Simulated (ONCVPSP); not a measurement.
# Pseudopotential generation for Ta: ONCV, PBE

Task: generate the file, and judge it by its errors in other configurations, its logarithmic derivatives, its ghosts and its cutoff.

The numbers are computed with ONCVPSP 4.0.1.1 (patched build) (PBE, scalar-relativistic, spin-unpolarised reference atom).

### 1 Settings

Typed settings, in words:

```json
{
  "element": "tantalum (Ta, Z = 73)",
  "type": "optimised norm-conserving Vanderbilt (ONCV)",
  "frozen core": "[Kr] 4d10 4f14 5s2",
  "valence charge": "11",
  "reference configuration": "5p6 5d3 6s1 (charge +1)",
  "partial waves": "6s: rc 2.95 bohr, ncon 4, nbas 8, qcut 2.6 1/bohr, 1 projector; 5p: rc 1.75 bohr, ncon 4, nbas 7, qcut 8.8 1/bohr, 2 projectors, debl 3.5 Ha; 5d: rc 2.70 bohr, ncon 4, nbas 9, qcut 5.6 1/bohr, 2 projectors, debl 0.7 Ha",
  "local potential": "polynomial inside 1.35 bohr (lpopt 5, dvloc0 6 Ha)",
  "core correction": "Teter function, parameters optimised by the program"
}
```

The outer shells as boxes (Hund's rule for the drawing; the calculation is spin-unpolarised):

```
[Kr] core
4d [↑↓][↑↓][↑↓][↑↓][↑↓]
4f [↑↓][↑↓][↑↓][↑↓][↑↓][↑↓][↑↓]
5s [↑↓]
5p [↑↓][↑↓][↑↓]
5d [↑ ][↑ ][↑ ][  ][  ]
6s [↑ ]
```

An earlier all-electron run gives the scale for the radii.

All-electron outer shells of the reference configuration (PBE, scalar-relativistic, ld1.x):

```tsv
shell	level (eV)	outermost node (bohr)	outermost maximum (bohr)
5p	-46.62	0.58	1.13
4f	-31.91	–	0.44
6s	-11.62	1.32	2.68
5d	-10.49	0.65	1.56
6p	-6.61	1.58	3.48
```

### 2 Generation

Contents of Ta.dat:

```
# ATOM AND REFERENCE CONFIGURATION
# atsym  z   nc   nv     iexc    psfile
  Ta 73.00   11    3        4      upf
#
#   n    l    f
    1    0    2.00
    2    0    2.00
    2    1    6.00
    3    0    2.00
    3    1    6.00
    3    2   10.00
    4    0    2.00
    4    1    6.00
    4    2   10.00
    4    3   14.00
    5    0    2.00
    5    1    6.00
    5    2    3.00
    6    0    1.00
#
# PSEUDOPOTENTIAL AND OPTIMIZATION
# lmax
    2
#
#   l,   rc,      ep,       ncon, nbas, qcut
    0    2.95    0.00    4    8    2.60
    1    1.75    0.00    4    7    8.80
    2    2.70    0.00    4    9    5.60
#
# LOCAL POTENTIAL
# lloc, lpopt,  rc(5),   dvloc0
    4    5    1.35    6.00
#
# VANDERBILT-KLEINMAN-BYLANDER PROJECTORs
# l, nproj, debl
    0    1    0.40
    1    2    3.50
    2    2    0.70
#
# MODEL CORE CHARGE
# icmod, fcfact, rcfact
    4    0.45    0.00
#
# LOG DERIVATIVE ANALYSIS
# epsh1, epsh2, depsh
   -3.00    5.00    0.02
#
# OUTPUT GRID
# rlmax, drl
    6.00    0.01
#
# TEST CONFIGURATIONS
# ncnf
    4
# nvcnf
#   n    l    f
    3
    5    1    6.00
    5    2    3.00
    6    0    2.00
#
    3
    5    1    6.00
    5    2    3.00
    6    0    0.00
#
    3
    5    1    6.00
    5    2    2.00
    6    0    0.00
#
    4
    5    1    6.00
    5    2    3.00
    6    0    1.00
    6    1    1.00
#
```

Run with:

```bash
$ oncvpsp.x < Ta.dat > Ta.out
```

What the program wrote to Ta.out (without the consistency checks and plot data):

```text
ONCVPSP  (Optimized Norm-Conservinng Vanderbilt PSeudopotential)
scalar-relativistic version 4.0.1.1, modified

#   n    l    f        energy (Ha)
    1    0    2.00    -2.4761470E+03
    2    0    2.00    -4.2564234E+02
    2    1    6.00    -3.7300315E+02
    3    0    2.00    -9.7711894E+01
    3    1    6.00    -8.2058076E+01
    3    2   10.00    -6.3805219E+01
    4    0    2.00    -2.0132954E+01
    4    1    6.00    -1.4998951E+01
    4    2   10.00    -8.4302595E+00
    4    3   14.00    -1.1725523E+00
    5    0    2.00    -2.9475240E+00
    5    1    6.00    -1.7133395E+00
    5    2    3.00    -3.8537274E-01
    6    0    1.00    -4.2703163E-01

Reference configufation results
  iterations    33
  all-electron total energy (Ha)   -1.56042480D+04

Begin loop to  construct optimized pseudo wave functions
and semi-local pseudopoentials for all angular momenta

Calculating optimized projector #   1

 for l=   0

    Fraction of norm inside rc  0.499793
    Optimizing pswf for qcut=   2.59 a_B^-1,  ecut=   3.36 Ha
    Residual kinetic energy error=  4.04D-04 Ha

    Energy error per electron        Cutoff
         Ha          eV             Ha
         0.01000     0.27211        2.01
         0.00100     0.02721        2.96
         0.00010     0.00272        8.48
         0.00001     0.00027       18.82

   Wellstate for l =  1  n =  7
     eigenvalue =   1.7867
     asymptotic potential =   2.2867
     half-point radius =  3.2011

Calculating optimized projector #   1

 for l=   1

    Fraction of norm inside rc  0.852893
    Optimizing pswf for qcut=   8.80 a_B^-1,  ecut=  38.72 Ha
    Residual kinetic energy error=  1.29D-07 Ha

    Energy error per electron        Cutoff
         Ha          eV             Ha
         0.01000     0.27211       14.00
         0.00100     0.02721       22.32
         0.00010     0.00272       27.56
         0.00001     0.00027       31.60

Calculating optimized projector #   2

 for l=   1

    Fraction of norm inside rc  0.089348
    Optimizing pswf for qcut=   8.80 a_B^-1,  ecut=  38.72 Ha
    Residual kinetic energy error=  5.12D-07 Ha

    Energy error per electron        Cutoff
         Ha          eV             Ha
         0.01000     0.27211       11.66
         0.00100     0.02721       23.87
         0.00010     0.00272       29.59
         0.00001     0.00027       33.86

   Wellstate for l =  2  n =  6
     eigenvalue =   0.3146
     asymptotic potential =   0.8146
     half-point radius =  4.3769

Calculating optimized projector #   1

 for l=   2

    Fraction of norm inside rc  0.781337
    Optimizing pswf for qcut=   5.60 a_B^-1,  ecut=  15.66 Ha
    Residual kinetic energy error=  7.54D-07 Ha

    Energy error per electron        Cutoff
         Ha          eV             Ha
         0.01000     0.27211        8.31
         0.00100     0.02721       10.72
         0.00010     0.00272       12.62
         0.00001     0.00027       13.98

Calculating optimized projector #   2

 for l=   2

    Fraction of norm inside rc  0.209032
    Optimizing pswf for qcut=   5.60 a_B^-1,  ecut=  15.66 Ha
    Residual kinetic energy error=  2.04D-06 Ha

    Energy error per electron        Cutoff
         Ha          eV             Ha
         0.01000     0.27211        8.44
         0.00100     0.02721       10.97
         0.00010     0.00272       12.95
         0.00001     0.00027       14.55

Construct Vanderbilt / Kleinmman-Bylander projectors

B matrix Hermiticity error, ll=   1
   1   2   -4.5492E-04

  Orthonormal projector coefficients  4.3593E+00 -5.5324E-01

B matrix Hermiticity error, ll=   2
   1   2    5.9914E-05

  Orthonormal projector coefficients -9.4423E-01 -2.6916E-01

Model core correction analysis
  based on d2Exc/dn_idn_j

d2excae - all-electron derivatives

   -2.477715D-02   -1.466632D-02   -3.411827D-03
   -1.466616D-02   -2.031205D-02   -1.733400D-02
   -3.410419D-03   -1.733145D-02   -3.206508D-02

d2excps - pseudofunction derivatives with no core correction

   -3.851753D-02   -1.832099D-02   -4.174301D-03
   -1.832103D-02   -2.314648D-02   -1.890537D-02
   -4.172673D-03   -1.890205D-02   -3.283173D-02

rms 2nd derivative error    5.057812E-03

rmatch, rhocmatch    1.1215    5.6346

Coarse scan for minimum error
  matrix elements: rms 2nd-derivative errors (mHa)
  column index : amplitude prefactor to rhocmatch
  row index : scale prefactor to rmatch

         1.500  2.000  2.500  3.000  3.500  4.000  4.500  5.000  5.500  6.000

  1.0    4.217  4.046  3.920  3.819  3.733  3.657  3.586  3.520  3.457  3.397
  1.1    3.916  3.678  3.489  3.330  3.191  3.064  2.948  2.838  2.736  2.638
  1.2    3.564  3.245  2.983  2.757  2.556  2.375  2.209  2.057  1.915  1.785
  1.3    3.161  2.750  2.406  2.108  1.846  1.614  1.408  1.229  1.076  0.953
  1.4    2.710  2.201  1.772  1.407  1.098  0.850  0.682  0.621  0.669  0.791
  1.5    2.225  1.616  1.116  0.726  0.517  0.585  0.816  1.086  1.356  1.615
  1.6    1.730  1.055  0.606  0.602  0.929  1.310  1.679  2.025  2.347  2.648
  1.7    1.289  0.753  0.866  1.316  1.799  2.254  2.675  3.061  3.418  3.748
  1.8    1.080  1.108  1.635  2.223  2.776  3.282  3.743  4.164  4.549  4.904
  1.9    1.328  1.848  2.550  3.221  3.831  4.380  4.875  5.323  5.732  6.105

Nelder-Mead iteration
 converged in  14 steps
amplitude prefactor, scale prefactor
    3.2435    1.5373

Optimized Teter model core charge

d2excps - pseudofunction derivatives with core correction

   -2.509693D-02   -1.404652D-02   -3.848963D-03
   -1.404635D-02   -2.024946D-02   -1.803702D-02
   -3.847695D-03   -1.803406D-02   -3.199639D-02

rms 2nd derivative error    4.999351E-04

Pseudoatom total energy  -38.082435

Diagnostic tests using Vanderbilt-Kleinman-Bylander pseudopotentials
  1 or more projectors used as specified by nproj input data

   l    rcore       rmatch      e in        delta e   norm test  slope test

   0   2.9557475   3.0454904  -0.4270316  -0.0000007   0.9999997   1.0000068

   1   1.7564792   1.8098097  -1.7133395  -0.0000032   1.0001521   1.0001617
   1   1.7564792   1.8098097   1.7866604   0.0000552   1.0002583   1.0002583

   2   2.7020763   2.7841172  -0.3853727  -0.0000009   1.0000595   1.0000631
   2   2.7020763   2.7841172   0.3146273   0.0000018   1.0001517   1.0001517

 Testing for bound ghosts
   n   l    E NL Schr. Eq   E Basis Diag.   E Cutoff

       0                       -1.898597     21.43  WARNING - GHOST(-)
   1   0       -0.427032       -0.426800     21.43

   2   1       -1.713343       -1.713327     72.42

   3   2       -0.385374       -0.385233     60.76

 Testing for highly-localized positive-energy ghosts
       l    <radius>/rc     E Basis Diag.   E Cutoff

Test configuration 0

   n   l     f        eae           eps        diff
   1   0  2.0000-2476.14704793
   2   0  2.0000 -425.64233993
   2   1  6.0000 -373.00315223
   3   0  2.0000  -97.71189400
   3   1  6.0000  -82.05807631
   3   2 10.0000  -63.80521892
   4   0  2.0000  -20.13295369
   4   1  6.0000  -14.99895064
   4   2 10.0000   -8.43025950
   4   3 14.0000   -1.17255225
   5   0  2.0000   -2.94752401
   5   1  6.0000   -1.71333955   -1.71334276   -3.21D-06
   5   2  3.0000   -0.38537274   -0.38537363   -8.85D-07
   6   0  1.0000   -0.42703163   -0.42703229   -6.62D-07

    Total energies and differences
      AE_ref= -1.56042480D+04  AE_tst= -1.56042480D+04  dif=  0.00D+00
      PS_ref= -3.80824348D+01  PS_tst= -3.80824348D+01  dif= -7.11D-15
      PSP excitation error=  7.11D-15

Test configuration 1

   n   l     f        eae           eps        diff
   1   0  2.0000-2475.88045401
   2   0  2.0000 -425.37754144
   2   1  6.0000 -372.73829328
   3   0  2.0000  -97.44699169
   3   1  6.0000  -81.79317025
   3   2 10.0000  -63.54042099
   4   0  2.0000  -19.86799041
   4   1  6.0000  -14.73402809
   4   2 10.0000   -8.16546463
   4   3 14.0000   -0.90786717
   5   0  2.0000   -2.68280139
   5   1  6.0000   -1.44789044   -1.45067725   -2.79D-03
   5   2  3.0000   -0.13196212   -0.13248911   -5.27D-04
   6   0  2.0000   -0.20000968   -0.19976304    2.47D-04

    Total energies and differences
      AE_ref= -1.56042480D+04  AE_tst= -1.56045591D+04  dif= -3.11D-01
      PS_ref= -3.80824348D+01  PS_tst= -3.83935912D+01  dif= -3.11D-01
      PSP excitation error= -2.84D-05

Test configuration 2

   n   l     f        eae           eps        diff
   1   0  2.0000-2476.45735862
   2   0  2.0000 -425.95023915
   2   1  6.0000 -373.31114770
   3   0  2.0000  -98.01950689
   3   1  6.0000  -82.36569763
   3   2 10.0000  -64.11275572
   4   0  2.0000  -20.44065925
   4   1  6.0000  -15.30663254
   4   2 10.0000   -8.73780818
   4   3 14.0000   -1.47981005
   5   0  2.0000   -3.25430359
   5   1  6.0000   -2.01955083   -2.01653814    3.01D-03
   5   2  3.0000   -0.67295661   -0.67261962    3.37D-04

    Total energies and differences
      AE_ref= -1.56042480D+04  AE_tst= -1.56036977D+04  dif=  5.50D-01
      PS_ref= -3.80824348D+01  PS_tst= -3.75317213D+01  dif=  5.51D-01
      PSP excitation error= -4.88D-04

Test configuration 3

psatom: WARNING lschvkbb convergence error n,l,iter=   1   0  25
ea(ii),et,emin,emax -6.547907E-01 -6.671159E-01 -6.671159E-01 -6.671159E-01
run_config: WARNING for fully non-local PS atom, stg. 1
 WARNING no output for configuration 4

Test configuration 4

   n   l     f        eae           eps        diff
   1   0  2.0000-2475.93712619
   2   0  2.0000 -425.43335967
   2   1  6.0000 -372.79410032
   3   0  2.0000  -97.50297744
   3   1  6.0000  -81.84915221
   3   2 10.0000  -63.59634918
   4   0  2.0000  -19.92408330
   4   1  6.0000  -14.79009605
   4   2 10.0000   -8.22145984
   4   3 14.0000   -0.96381377
   5   0  2.0000   -2.73894106
   5   1  6.0000   -1.50404213   -1.50363365    4.08D-04
   5   2  3.0000   -0.17975600   -0.17974775    8.25D-06
   6   0  1.0000   -0.23546180   -0.23552613   -6.43D-05
   6   1  1.0000   -0.07716982   -0.07722954   -5.97D-05

    Total energies and differences
      AE_ref= -1.56042480D+04  AE_tst= -1.56044056D+04  dif= -1.58D-01
      PS_ref= -3.80824348D+01  PS_tst= -3.82401809D+01  dif= -1.58D-01
      PSP excitation error=  1.28D-04
```

Run time: 9.2 s. Hardware: 1 thread of Neoverse-N1, shared host.

All-electron and pseudo partial waves u(r) = r·R(r), from the program's wave files:

```csv
r (bohr),5p AE,5p PS,5d AE,5d PS
0.148,0.3495,0.0323,0.1770,0.0032
0.295,-0.3321,0.1284,-0.2136,0.0241
0.443,-0.4585,0.2858,-0.2974,0.0754
0.590,0.0237,0.4846,-0.1026,0.1600
0.738,0.5312,0.6925,0.1543,0.2727
0.885,0.8556,0.8641,0.3741,0.3983
1.033,0.9999,0.9674,0.5362,0.5214
1.180,1.0141,0.9889,0.6415,0.6249
1.328,0.9509,0.9404,0.7022,0.6994
1.475,0.8496,0.8472,0.7288,0.7402
1.623,0.7342,0.7340,0.7317,0.7507
1.770,0.6209,0.6208,0.7182,0.7373
1.918,0.5160,0.5159,0.6938,0.7083
2.065,0.4241,0.4241,0.6629,0.6714
2.213,0.3450,0.3449,0.6278,0.6314
2.360,0.2790,0.2789,0.5909,0.5919
2.508,0.2240,0.2239,0.5530,0.5531
2.655,0.1792,0.1792,0.5156,0.5156
2.802,0.1429,0.1428,0.4789,0.4789
2.950,0.1133,0.1133,0.4432,0.4432
3.098,0.0896,0.0896,0.4089,0.4089
3.245,0.0708,0.0708,0.3765,0.3765
3.393,0.0557,0.0557,0.3457,0.3456
3.540,0.0438,0.0438,0.3168,0.3168
3.688,0.0343,0.0343,0.2897,0.2897
3.835,0.0269,0.0269,0.2646,0.2646
```

Densities times 4π (e/bohr³); a dash where the program caps the true core:

```
r (bohr)  pseudo valence  true core  model core
   0.148           0.287          –       17.85
   0.443           2.586          –       14.81
   0.738             5.7          –       10.13
   1.033           6.045      8.835       5.622
   1.328           3.877       2.09       2.461
   1.623           1.923     0.5298      0.8075
   1.918          0.9111     0.1368       0.179
   2.213          0.4629    0.03635     0.02052
   2.508           0.261    0.01005   0.0002524
   2.802          0.1577   0.002923   0.0003564
   3.098         0.09784  0.0008848    0.000186
   3.393         0.06137  0.0002808   2.787e-06
   3.688         0.03847  9.251e-05    1.55e-05
```

### 3 The configuration tests of the same run

1 test gave no usable energy difference (5p6 5d2 6s0).

The tests as a table, with energies relative to 5p6 5d3 6s1.

```csv
valence configuration,charge,ΔE all-electron (eV),error AE − PS (meV)
5p6 5d3 6s2,0,-8.468,-0.8
5p6 5d3 6s0,+2,14.972,-13
5p6 5d3 6s1 6p1,0,-4.289,+3.5
```

### 4 Logarithmic derivatives

Taken from the files of the generation run. The phase is arctan(r·R′/R) of the radial function R, unwrapped, with energies in Ha. A pole is an energy at which the radial function vanishes at the test radius. The pseudo phase is shifted by a multiple of π to meet the all-electron one at the reference energy. Levels narrower than the energy grid can be missing from the poles. The last column is the largest difference on the grid between −0.5 and +0.5 Ha.

```tsv
channel	radius (bohr)	reference (Ha)	poles AE	poles PS	window around the reference with phases within 0.05 rad (Ha)	largest difference near zero (rad)
s	2.99	-0.43	-2.94, 0.34, 3.85	-1.89, 0.30, 2.29	-1.9 to 0.7	0.015
p	1.78	-1.71	-0.94	-0.94	the whole range	0.000
d	2.73	-0.39	-0.10, 2.85	-0.10, 2.78	below 3.9	0.000
```

Phases (rad) along the scan:

```
E (Ha)    s AE     s PS    d AE    d PS
 -2.98   1.345    1.386   1.382   1.381
 -2.54  -1.776    1.360   1.359   1.359
 -2.10  -1.816    1.318   1.327   1.327
 -1.66  -1.883   -1.881   1.275   1.275
 -1.22  -2.036   -2.039   1.167   1.167
 -0.78  -2.714   -2.723   0.743   0.743
 -0.34  -4.297   -4.298  -1.277  -1.277
  0.10  -4.631   -4.639  -1.703  -1.703
  0.54  -4.766   -4.796  -2.027  -2.027
  0.98  -4.895   -5.082  -3.320  -3.327
  1.42  -5.203   -7.361  -4.332  -4.337
  1.86  -6.939   -7.750  -4.546  -4.551
  2.30  -7.588   -7.856  -4.639  -4.645
  2.74  -7.727   -7.943  -4.700  -4.707
  3.18  -7.792   -8.100  -4.751  -4.764
  3.62  -7.835   -9.226  -4.809  -4.835
  4.06  -7.871  -10.693  -4.901  -4.977
  4.50  -7.909  -10.861  -5.157  -5.694
  4.94  -7.959  -10.925  -6.767  -7.409
```

### 5 Plane-wave cutoff and ghosts

Read off the output, the cutoffs (Ha) at which the residual kinetic energy of the hardest occupied pseudo-wave falls to 1 and 0.1 mHa per electron: 22 Ha and 28 Ha.

The program's own ghost test: GHOST(-) flagged for s at -51.7 eV; no localised positive-energy state flagged.

Cutoff (Ha) at which the first wave of each channel reaches a given error (Ha per electron):

| error | s | p | d |
| --- | --- | --- | --- |
| 1.0e-02 | 2.0 | 14.0 | 8.3 |
| 3.2e-03 | 2.5 | 19.0 | 9.6 |
| 1.0e-03 | 3.0 | 22.3 | 10.7 |
| 3.2e-04 | 4.1 | 25.0 | 11.7 |
| 1.0e-04 | 8.5 | 27.6 | 12.6 |
| 3.2e-05 | 16.3 | 29.6 | 13.3 |
| 1.0e-05 | 18.8 | 31.6 | 14.0 |

### 6 Outcome

```
                                                quantity                                       value
  cutoffs for 1 and 0.1 mHa per electron, occupied waves                             22 Ha and 28 Ha
                                            bound ghosts                              s at -51.66 eV
                                          GHOST(+) flags                          none at low energy
                            largest test error (AE − PS)  -13 meV, for 5p6 5d3 6s0 (1 test unsolved)
largest phase difference near zero energy, channels read                                   0.015 rad
 rms error of d²Exc/dn², without and with the model core                           5.06 and 0.50 mHa
```

**Reading.** A bound ghost (s) makes it unfit for use: electrons can fall into a state that the atom doesn't have. By total energies transferability is good where solved: the largest error is 13 meV on 15.0 eV, for 5p6 5d3 6s0. Atomic tests can pass in spite of a ghost, since they solve only for the levels asked. Of the tests 1 gave no usable energy difference, which is a warning in itself. It counts as of middling hardness, with 22 Ha needed at the looser tolerance. At the looser tolerance the 5p wave is the slowest; 5d needs 11 Ha. Near zero energy the phases of the channels with partial waves agree within 0.015 rad. 
